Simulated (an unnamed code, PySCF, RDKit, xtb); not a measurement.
# Which structure has the formula CH3ClIn?

Given the formula CH3ClIn (odd number of electrons) and nothing else, which arrangement of the atoms is the most stable in the gas at 298.15 K, and what are its properties?

Plan: many cheap relaxations first (GFN2-xTB), then density-functional screening, relaxation at r2SCAN-D4/def2-SVP, vibrations and a final energy. The numbers are computed, not measured.

6 further runs of the same task are left out: 2 that didn't finish, 4 set aside as unsound or not needed.

## (1) Possible bonding patterns

A program enumerates the bonding patterns with one Lewis structure each (two rings at most, one unusual centre or charged pair), with their diastereomers. O–O, O–halogen and N–halogen bonds and N–N–N chains are not drawn. That gives 4 candidates.

```csv
label,SMILES,spin
c697,[CH3][In][Cl],doublet
c734,Cl[CH2][InH],doublet
c761,[CH2][InH][Cl],doublet
c797,Cl[CH][InH2],doublet
```

Candidates are built by distance geometry, with a force field where one applies, in up to four conformers (letters a to d). 10 starts with atoms placed at random are added, to find patterns that the rules miss.

## (2) Cheap relaxation of all starts

All 19 starts are relaxed the same way. One of them, c828 (atoms placed at random), in full:

start.xyz

```xyz
6
c828
C      0.079920    -0.017330     1.406270
Cl     1.631490     1.415600    -0.164430
In    -0.079860    -1.241090    -1.367930
H      1.623030     0.522040    -0.879420
H     -1.447000    -0.227420    -0.706240
H      0.334940     0.309390    -1.277980
```

Started as:

```bash
xtb start.xyz --gfn 2 --opt --uhf 1
```

What it wrote (excerpt; [...] marks lines left out):

```text
* xtb version 6.7.1
[...]
          :  # basis functions                  27          :
[...]
          :  # electrons                        17          :
[...]
          :  Hamiltonian                  GFN2-xTB          :
[...]
          :  net charge                          0          :
          :  unpaired electrons                  1          :
[...]
   *** convergence criteria satisfied after 52 iterations ***
[...]
   *** GEOMETRY OPTIMIZATION CONVERGED AFTER 72 ITERATIONS ***
[...]
   *** convergence criteria satisfied after 3 iterations ***
[...]
         ::                     SUMMARY                     ::
         :::::::::::::::::::::::::::::::::::::::::::::::::::::
         :: total energy              -9.348103517879 Eh    ::
         :: gradient norm              0.000816041339 Eh/a0 ::
         :: HOMO-LUMO gap              3.092047375809 eV    ::
         ::.................................................::
         :: SCC energy                -9.397756692919 Eh    ::
         :: -> isotropic ES            0.009259600289 Eh    ::
         :: -> anisotropic ES          0.002900938831 Eh    ::
         :: -> anisotropic XC          0.008969211383 Eh    ::
         :: -> dispersion             -0.002947990016 Eh    ::
         :: repulsion energy           0.049653175040 Eh    ::
         :: add. restraining           0.000000000000 Eh    ::
         :: total charge               0.000000000000 e     ::
         :::::::::::::::::::::::::::::::::::::::::::::::::::::
[...]
         9        1.0000           -0.2782991              -7.5729 (HOMO)
        10                         -0.1646685              -4.4809 (LUMO)
[...]
     #   Z          covCN         q      C6AA      α(0)
     1   6 C        2.635    -0.180    32.696     9.354
     2  17 Cl       1.547    -0.145   103.709    15.580
     3  49 In       1.482     0.235   391.773    45.742
     4   1 H        0.696     0.031     2.752     2.639
     5   1 H        0.924     0.018     2.768     2.602
     6   1 H        0.697     0.041     2.611     2.570
[...]
     #   Z sym  total        # sym  WBO       # sym  WBO       # sym  WBO
 ---------------------------------------------------------------------------
     1   6 C    2.805 --     2 Cl   1.026     5 H    0.962     3 In   0.813
     2  17 Cl   1.388 --     1 C    1.026     3 In   0.356
     3  49 In   1.396 --     1 C    0.813     2 Cl   0.356
     4   1 H    0.991 --     6 H    0.895
     5   1 H    0.997 --     1 C    0.962
     6   1 H    0.998 --     4 H    0.895
 ---------------------------------------------------------------------------
[...]
molecular dipole:
                 x           y           z       tot (Debye)
 q only:        0.237       0.286      -1.634
   full:        0.323       0.326      -1.277       3.449
molecular quadrupole (traceless):
[...]
          | TOTAL ENERGY               -9.348103517879 Eh   |
          | GRADIENT NORM               0.000816041339 Eh/α |
          | HOMO-LUMO GAP               3.092047375809 eV   |
           -------------------------------------------------
[...]
```

## (3) What the search left

19 of the 19 relaxations converged; 7 ended on a minimum already found. 12 distinct structures remain:

```csv
label,start,SMILES after,spin,energy (kcal/mol),note
c260,random and drawn,[CH3][In][Cl],doublet,0.0,
c322,random,[CH2]1[Cl]->[InH]1,doublet,45.9,
c734a,drawn and random,[CH2]1[Cl]->[InH]1,doublet,46.1,bonds changed
c734b,drawn,Cl[CH2][InH],doublet,49.6,
c668,random and drawn,[CH2][InH][Cl],doublet,60.5,
c761c,drawn,[CH2][InH][Cl],doublet,60.7,
c761b,drawn,[CH2][InH][Cl],doublet,61.5,
c828,random,[CH]1[Cl]->[In]1.[H][H],doublet,69.8,fell apart
c624,random,[CH]1[Cl]->[In]1.[H][H],doublet,70.1,fell apart
c766,random,[CH]1[Cl]->[In]1.[H][H],doublet,71.0,fell apart
c797a,drawn,Cl[CH][InH2],doublet,94.3,
c993,random,[H][In]([CH])<-[ClH],doublet,120.4,
```

GFN2-xTB has no spin polarisation, so it can't rank spin states and is rough for open shells.

## (4) Single points on the low minima

A choice of the minima (the low ones first, few conformers of a pattern, up to a cap) and the lowest that fell apart get a single point at r2SCAN-D4/def2-SVP on the tight-binding geometry, and one at HF/STO-3G for comparison. The first, c260:

input.yaml

```yaml
basis:
  gaussian:
    orbitals: def2-SVP
crystal:
  periodic: [false, false, false]
  atoms:
    - symbol: C
      position_ang: [0.882931, 0.160483, -0.898184]
    - symbol: Cl
      position_ang: [-0.989238, -1.524733, 2.174615]
    - symbol: In
      position_ang: [-0.712695, -1.545289, -0.209918]
    - symbol: H
      position_ang: [1.823203, -0.180899, -0.483069]
    - symbol: H
      position_ang: [0.509831, 1.048255, -0.403326]
    - symbol: H
      position_ang: [0.901048, 0.248934, -1.975987]
magnetization:
  spin_polarized: true
  initial_magnetization: 1
hamiltonian:
  xc: r2scan
  dispersion: d4
scf:
  lower_state_search: off
output: {orbitals: {seedname: orbitals}}
```

Started as:

```bash
dft run input.yaml --threads 1 --pin off --max-ram 2610MiB --events-out events.jsonl --progress --plain --runs-dir runs
```

What it wrote (excerpt; [...] marks lines left out):

```text
Warning: RAYON_NUM_THREADS=1 ignored (pool sized by the plan → 1); use --threads N
Functional definition: r2SCAN
  name "r2SCAN"
[...]
843 factors; their error is unknown
[...]
mean field -18778.79180351 eV, -690.1078700568 hartree, gradient 5.3e-6 eV, S^2 0.765237; 0 other end points of the search recorded, 0 dependent functions left out
reference -18778.79181953 eV, -690.1078706453 hartree; 24, 23 occupied and 49, 50 virtual orbitals, 843 factors
Total energy: -18778.81675236 eV, -690.1087869102 hartree
Checks for a lower state left out: stability, starts, cluster_reference, orbital_swaps, neighbouring_geometries, increment
```

It took 6.6 s on 1 thread of AMD EPYC (Zen 3), shared host.

Relative energies in kcal/mol, each column from its lowest structure that stays in one piece:

```csv
label,SMILES,spin,GFN2-xTB,HF/STO-3G,r2SCAN-D4/def2-SVP
c260,[CH3][In][Cl],doublet,0.0,0.0,0.0
c734a,[CH2]1[Cl]->[InH]1,doublet,46.1,102.6,64.5
c322,[CH2]1[Cl]->[InH]1,doublet,45.9,109.3,67.2
c734b,Cl[CH2][InH],doublet,49.6,111.6,70.5
c828,[CH]1[Cl]->[In]1.[H][H],doublet,69.8,120.6,81.3
```

## (5) Relaxing the best candidates

3 candidates are relaxed at r2SCAN-D4/def2-SVP (chosen among the lowest in one piece). The first, c260:

input.yaml

```yaml
crystal:
  periodic: [false, false, false]
  atoms:
    - {symbol: C, position_ang: [0.882931, 0.160483, -0.898184]}
    - {symbol: Cl, position_ang: [-0.989238, -1.524733, 2.174615]}
    - {symbol: In, position_ang: [-0.712695, -1.545289, -0.209918]}
    - {symbol: H, position_ang: [1.823203, -0.180899, -0.483069]}
    - {symbol: H, position_ang: [0.509831, 1.048255, -0.403326]}
    - {symbol: H, position_ang: [0.901048, 0.248934, -1.975987]}
basis:
  gaussian:
    orbitals: def2-SVP
magnetization:
  spin_polarized: true
  initial_magnetization: 1
hamiltonian:
  xc: r2scan
  dispersion: d4
relax:
  f_tol: 0.003
```

Started as:

```bash
dft run input.yaml --threads 1 --pin off --max-ram 2610MiB --events-out events.jsonl --progress --plain --runs-dir runs
```

What it wrote (excerpt; [...] marks lines left out):

```text
Warning: RAYON_NUM_THREADS=1 ignored (pool sized by the plan → 1); use --threads N
[...]
[... 2 set-up lines as earlier in the session ...]
[...]
843 factors; their error is unknown
[...]
mean field -18778.79180351 eV, -690.1078700568 hartree, gradient 5.0e-5 eV, S^2 0.765237; 0 other end points of the search recorded, 0 dependent functions left out
[...]
reference -18778.79181953 eV, -690.1078706453 hartree; 24, 23 occupied and 49, 50 virtual orbitals, 843 factors
relax step   1: F+E_penalty+E_count = -18778.81673635 eV  Δ(F+E_penalty+E_count) = +0.000e0 eV  max|allowed force component| = 6.365e-1 eV/Å  Δτ_max = 0.0000 Å  (31 SCF iters, accepted)
[...]
relax step   7: F+E_penalty+E_count = -18778.91422281 eV  Δ(F+E_penalty+E_count) = -4.884e-6 eV  max|allowed force component| = 6.758e-3 eV/Å  Δτ_max = 0.0012 Å  (27 SCF iters, accepted)
[...]
relax step   8: F+E_penalty+E_count = -18778.91422396 eV  Δ(F+E_penalty+E_count) = -1.148e-6 eV  max|allowed force component| = 2.578e-4 eV/Å  Δτ_max = 0.0005 Å  (24 SCF iters, accepted)
843 factors; their error is unknown
mean field -18778.88922492 eV, -690.1114502275 hartree, gradient 4.8e-5 eV, S^2 0.758676; 1 other end points of the search recorded, 0 dependent functions left out
[...]
reference -18778.88924104 eV, -690.1114508198 hartree; 24, 23 occupied and 49, 50 virtual orbitals, 843 factors
Total energy: -18778.91424007 eV, -690.1123695175 hartree
Atom 0 at     0.835872     0.115694    -0.867284 Å, force    -0.000023     0.000126    -0.000028 eV/Å
Atom 1 at    -0.947869    -1.486998     2.126942 Å, force    -0.000034     0.000032     0.000037 eV/Å
Atom 2 at    -0.635521    -1.467004    -0.261253 Å, force     0.000088     0.000010    -0.000078 eV/Å
Atom 3 at     1.802981    -0.208122    -0.456710 Å, force     0.000176    -0.000242    -0.000193 eV/Å
Atom 4 at     0.488166     1.037145    -0.379040 Å, force    -0.000238     0.000147     0.000005 eV/Å
Atom 5 at     0.871451     0.216037    -1.958524 Å, force     0.000032    -0.000073     0.000258 eV/Å
Dipole moment:     0.181858     0.111480    -0.665952 e Å
```

It took 2 min on 1 thread of AMD EPYC (Zen 3), shared host.

Energy change by step (eV): 0.0000, -0.0514, -0.0946, -0.0969, -0.0963, -0.0975, -0.0975, -0.0975.

After the run. Bond lengths: C1–In3 2.244 Å, Cl2–In3 2.409 Å, C1–H4 1.099 Å, C1–H5 1.099 Å, C1–H6 1.096 Å. Angles: C1–In3–Cl2 111.0°, In3–C1–H4 105.6°, In3–C1–H5 105.3°, In3–C1–H6 110.8°, H4–C1–H5 111.1°, H4–C1–H6 111.7°, H5–C1–H6 112.1°.

## (6) After refinement

```csv
label,spin,r2SCAN-D4/def2-SVP (kcal/mol),"r2SCAN-D4/def2-SVP, relaxed (kcal/mol)",time,note
c260,doublet,0.0,0.0,2 min,
c734a,doublet,64.5,54.2,3.1 min,rearranged to Cl[CH2][InH]
c322,doublet,67.2,54.2,4.9 min,same minimum as c734a
```

c260: Bond lengths: C1–In3 2.244 Å, Cl2–In3 2.409 Å, C1–H4 1.099 Å, C1–H5 1.099 Å, C1–H6 1.096 Å. Angles: C1–In3–Cl2 111.0°, In3–C1–H4 105.6°, In3–C1–H5 105.3°, In3–C1–H6 110.8°, H4–C1–H5 111.1°, H4–C1–H6 111.7°, H5–C1–H6 112.1°.

c734a: Bond lengths: C1–Cl2 1.822 Å, C1–In3 2.236 Å, C1–H4 1.097 Å, C1–H5 1.099 Å, In3–H6 1.776 Å. Angles: Cl2–C1–In3 95.6°, Cl2–C1–H4 107.7°, Cl2–C1–H5 107.7°, In3–C1–H4 117.3°, In3–C1–H5 115.8°, C1–In3–H6 114.7°, H4–C1–H5 111.0°.

c322: Bond lengths: C1–Cl2 1.822 Å, C1–In3 2.236 Å, C1–H4 1.097 Å, C1–H5 1.099 Å, In3–H6 1.776 Å. Angles: Cl2–C1–In3 95.6°, Cl2–C1–H4 107.7°, Cl2–C1–H5 107.7°, In3–C1–H4 117.3°, In3–C1–H5 115.8°, C1–In3–H6 114.7°, H4–C1–H5 110.9°.

## (7) Vibrations and thermal terms

The lowest few in one piece go on as finalists. Harmonic vibrations at r2SCAN-D4/def2-SVP test each finalist and give the zero-point energy and the thermal terms. The first, c260:

input.yaml

```yaml
crystal:
  periodic: [false, false, false]
  atoms:
    - {symbol: C, position_ang: [0.835872, 0.115694, -0.867284]}
    - {symbol: Cl, position_ang: [-0.947869, -1.486998, 2.126942]}
    - {symbol: In, position_ang: [-0.635521, -1.467004, -0.261253]}
    - {symbol: H, position_ang: [1.802981, -0.208122, -0.456710]}
    - {symbol: H, position_ang: [0.488166, 1.037145, -0.379040]}
    - {symbol: H, position_ang: [0.871451, 0.216037, -1.958524]}
basis:
  gaussian: {orbitals: def2-SVP}
magnetization: {spin_polarized: true, initial_magnetization: 1}
hamiltonian: {xc: r2scan, dispersion: d4}
scf: {lower_state_search: off}
phonons: {}
```

Started as:

```bash
dft run input.yaml --threads 1 --pin off --max-ram 2610MiB --events-out events.jsonl --progress --plain --runs-dir runs
```

What it wrote (excerpt; [...] marks lines left out):

```text
Warning: RAYON_NUM_THREADS=1 ignored (pool sized by the plan → 1); use --threads N
[... 2 set-up lines as earlier in the session ...]
[...]
843 factors; their error is unknown
[...]
mean field -18778.88919350 eV, -690.1114490729 hartree, gradient 4.8e-6 eV, S^2 0.758677; 0 other end points of the search recorded, 0 dependent functions left out
[...]
reference -18778.88920961 eV, -690.1114496650 hartree; 24, 23 occupied and 49, 50 virtual orbitals, 843 factors
[...]
843 factors; their error is unknown
mean field -18778.88908086 eV, -690.1114449335 hartree, gradient 2.4e-6 eV, S^2 0.758735; 0 other end points of the search recorded, 0 dependent functions left out
[...]
reference -18778.88909697 eV, -690.1114455255 hartree; 24, 23 occupied and 49, 50 virtual orbitals, 843 factors
[...]
843 factors; their error is unknown
[...]
mean field -18778.88907845 eV, -690.1114448449 hartree, gradient 2.6e-6 eV, S^2 0.758620; 0 other end points of the search recorded, 0 dependent functions left out
[...]
WARN: phonons: modes at or below zero, which the zero-point energy, F, S and C_V leave out: 1, the lowest at -7.13 cm⁻¹. A minimum has none, and a first-order saddle one
Total energy: -18778.91420865 eV, -690.1123683627 hartree
Atom 0 at     0.835872     0.115694    -0.867284 Å, force    -0.000086     0.000124     0.000158 eV/Å
Atom 1 at    -0.947869    -1.486998     2.126942 Å, force     0.000050     0.000153     0.000115 eV/Å
Atom 2 at    -0.635521    -1.467004    -0.261253 Å, force     0.000050    -0.000083    -0.000323 eV/Å
Atom 3 at     1.802981    -0.208122    -0.456710 Å, force     0.000174    -0.000245    -0.000199 eV/Å
Atom 4 at     0.488166     1.037145    -0.379040 Å, force    -0.000236     0.000109     0.000010 eV/Å
Atom 5 at     0.871451     0.216037    -1.958524 Å, force     0.000048    -0.000059     0.000239 eV/Å
Dipole moment:     0.181856     0.111480    -0.665948 e Å
Vibrations: -7.13 95.93 326.28 385.66 589.75 658.89 1050.46 1398.82 1408.17 3050.18 3187.53 3211.06 cm⁻¹, zero-point energy 0.952369 eV
Checks for a lower state left out: stability, starts, cluster_reference, orbital_swaps, neighbouring_geometries, increment
```

Wall time 3.9 min (1 thread of AMD EPYC (Zen 3), shared host).

## (8) Zero-point energy and free-energy terms

At 298.15 K and 1 atm, ideal gas, rigid rotor and harmonic oscillator:

```csv
label,SMILES,spin,point group,lowest mode (cm⁻¹),zero-point (kcal/mol),G − E (kcal/mol)
c260,[CH3][In][Cl],doublet,C1,7i,22.0,2.5
c734a,Cl[CH2][InH],doublet,C1,97,19.7,0.0
```


c260 keeps an imaginary mode, a small one that points to a nearly free motion; the harmonic terms are rough for it.

## (9) The final energy

Single points at CCSD(T)/def2-SVP + MP2/def2-TZVPP - MP2/def2-SVP on the refined geometries decide the order.

c260, CCSD(T)/def2-SVP:

input.yaml

```yaml
basis:
  gaussian: {orbitals: def2-SVP}
crystal:
  periodic: [false, false, false]
  atoms:
    - symbol: C
      position_ang: [0.835872, 0.115694, -0.867284]
    - symbol: Cl
      position_ang: [-0.947869, -1.486998, 2.126942]
    - symbol: In
      position_ang: [-0.635521, -1.467004, -0.261253]
    - symbol: H
      position_ang: [1.802981, -0.208122, -0.456710]
    - symbol: H
      position_ang: [0.488166, 1.037145, -0.379040]
    - symbol: H
      position_ang: [0.871451, 0.216037, -1.958524]
total_charge: 0
magnetization: {spin_polarized: true, initial_magnetization: 1}
correlation: {method: ccsd_t, frozen_orbitals: {C: 1, In: 4, Cl: 5, H: 0}}
scf: {omitted_lower_state_checks: [cluster_reference]}
```

Started as:

```bash
dft run input.yaml --threads 1 --pin off --max-ram 2610MiB --events-out events.jsonl --progress --plain --runs-dir runs
```

What it wrote (excerpt; [...] marks lines left out):

```text
Warning: RAYON_NUM_THREADS=1 ignored (pool sized by the plan → 1); use --threads N
Functional definition: HF
  name "HF"
[...]
800 factors; integrals over basis functions are off by at most 1.2e-3 eV
[...]
mean field -18726.48637821 eV, -688.1856811310 hartree, gradient 1.3e-6 eV, S^2 0.782323; 0 other end points of the search recorded, 0 dependent functions left out
10 core orbitals not correlated: weight in the atoms' cores, before any rotation towards them, 1.000 or more for the frozen orbitals, at most 0.000 for the correlated occupied ones
reference -18726.48637821 eV, -688.1856811310 hartree; 14, 13 occupied and 49, 50 virtual orbitals, 800 factors
second order -9.32860356 eV of doubles, -0.00000000 eV of singles
cycle   1  -9.99691131 eV  change   -6.7e-1 eV  update   7.9e-2
[...]
cycle  10  -10.34763914 eV  change    1.0e-5 eV  update   1.9e-5
perturbative correction -0.29143722 eV, -0.0107101202 hartree
Total energy: -18737.12545457 eV, -688.5766599756 hartree
Checks for a lower state left out: cluster_reference
```

Run time: 28 s. Hardware: 1 thread of AMD EPYC (Zen 3), shared host.

## (10) c260 at MP2/def2-TZVPP

input.yaml

```yaml
crystal:
  periodic: [false, false, false]
  atoms:
    - {symbol: C, position_ang: [0.835872, 0.115694, -0.867284]}
    - {symbol: Cl, position_ang: [-0.947869, -1.486998, 2.126942]}
    - {symbol: In, position_ang: [-0.635521, -1.467004, -0.261253]}
    - {symbol: H, position_ang: [1.802981, -0.208122, -0.456710]}
    - {symbol: H, position_ang: [0.488166, 1.037145, -0.379040]}
    - {symbol: H, position_ang: [0.871451, 0.216037, -1.958524]}
basis:
  gaussian:
    orbitals: def2-TZVPP
magnetization:
  spin_polarized: true
  initial_magnetization: 1
correlation:
  method: mp2
  frozen_orbitals: {C: 1, In: 4, Cl: 5, H: 0}
```

Started as:

```bash
dft run input.yaml --threads 1 --pin off --max-ram 2610MiB --events-out events.jsonl --progress --plain --runs-dir runs
```

What it wrote:

```text
Warning: RAYON_NUM_THREADS=1 ignored (pool sized by the plan → 1); use --threads N
[... 2 set-up lines as earlier in the session ...]
  exchange = exact_x
  correlation = 0
1145 factors; integrals over basis functions are off by at most 1.1e-3 eV
mean field evaluation 1: about -18729.3437 eV, gradient 2.1e1 eV
mean field evaluation 2: about -18729.3473 eV, gradient 2.1e1 eV
mean field evaluation 4: about -18732.0849 eV, gradient 2.3e0 eV
mean field evaluation 8: about -18732.1973 eV, gradient 1.6e-1 eV
mean field -18732.19798959 eV, -688.3955789777 hartree, gradient 6.2e-6 eV, S^2 0.785914; 0 other end points of the search recorded, 0 dependent functions left out
10 core orbitals not correlated: weight in the atoms' cores, before any rotation towards them, 1.000 or more for the frozen orbitals, at most 0.000 for the correlated occupied ones
reference -18732.19798959 eV, -688.3955789777 hartree; 14, 13 occupied and 141, 142 virtual orbitals, 1145 factors
second order -17.16309602 eV of doubles, -0.00000000 eV of singles
Total energy: -18749.36108562 eV, -689.0263111230 hartree
```

Run time: 14 s. Hardware: 1 thread of AMD EPYC (Zen 3), shared host.

## (11) c734a at CCSD(T)/def2-SVP

input.yaml

```yaml
crystal:
  periodic: [false, false, false]
  atoms:
    - {symbol: C, position_ang: [-0.931799, -0.281809, 0.230381]}
    - {symbol: Cl, position_ang: [-2.535584, -0.804459, 0.917914]}
    - {symbol: In, position_ang: [-0.567268, -2.162590, -0.923320]}
    - {symbol: H, position_ang: [-1.099965, 0.636663, -0.345368]}
    - {symbol: H, position_ang: [-0.249992, -0.098360, 1.072851]}
    - {symbol: H, position_ang: [-0.180404, -3.581799, 0.072080]}
basis:
  gaussian:
    orbitals: def2-SVP
correlation:
  method: ccsd_t
  frozen_orbitals: {C: 1, In: 4, Cl: 5, H: 0}
scf:
  omitted_lower_state_checks: [cluster_reference]
total_charge: 0
magnetization:
  spin_polarized: true
  initial_magnetization: 1
```

Started as:

```bash
dft run input.yaml --threads 1 --pin off --max-ram 2610MiB --events-out events.jsonl --progress --plain --runs-dir runs
```

What it wrote (excerpt; [...] marks lines left out):

```text
Warning: RAYON_NUM_THREADS=1 ignored (pool sized by the plan → 1); use --threads N
[... 2 set-up lines as earlier in the session ...]
[...]
801 factors; integrals over basis functions are off by at most 1.1e-3 eV
[...]
mean field -18724.00427510 eV, -688.0944655240 hartree, gradient 1.7e-6 eV, S^2 0.761353; 1 other end points of the search recorded, 0 dependent functions left out
10 core orbitals not correlated: weight in the atoms' cores, before any rotation towards them, 1.000 or more for the frozen orbitals, at most 0.000 for the correlated occupied ones
reference -18724.00427510 eV, -688.0944655240 hartree; 14, 13 occupied and 49, 50 virtual orbitals, 801 factors
second order -9.48018975 eV of doubles, -0.00000000 eV of singles
cycle   1  -10.12271618 eV  change   -6.4e-1 eV  update   8.0e-2
[...]
cycle  11  -10.51437354 eV  change   -9.3e-6 eV  update   2.8e-5
perturbative correction -0.31436295 eV, -0.0115526254 hartree
Total energy: -18734.83301159 eV, -688.4924142501 hartree
Checks for a lower state left out: cluster_reference
```

Wall time 33 s (1 thread of AMD EPYC (Zen 3), shared host).

(Continued in part 2 of 2.)
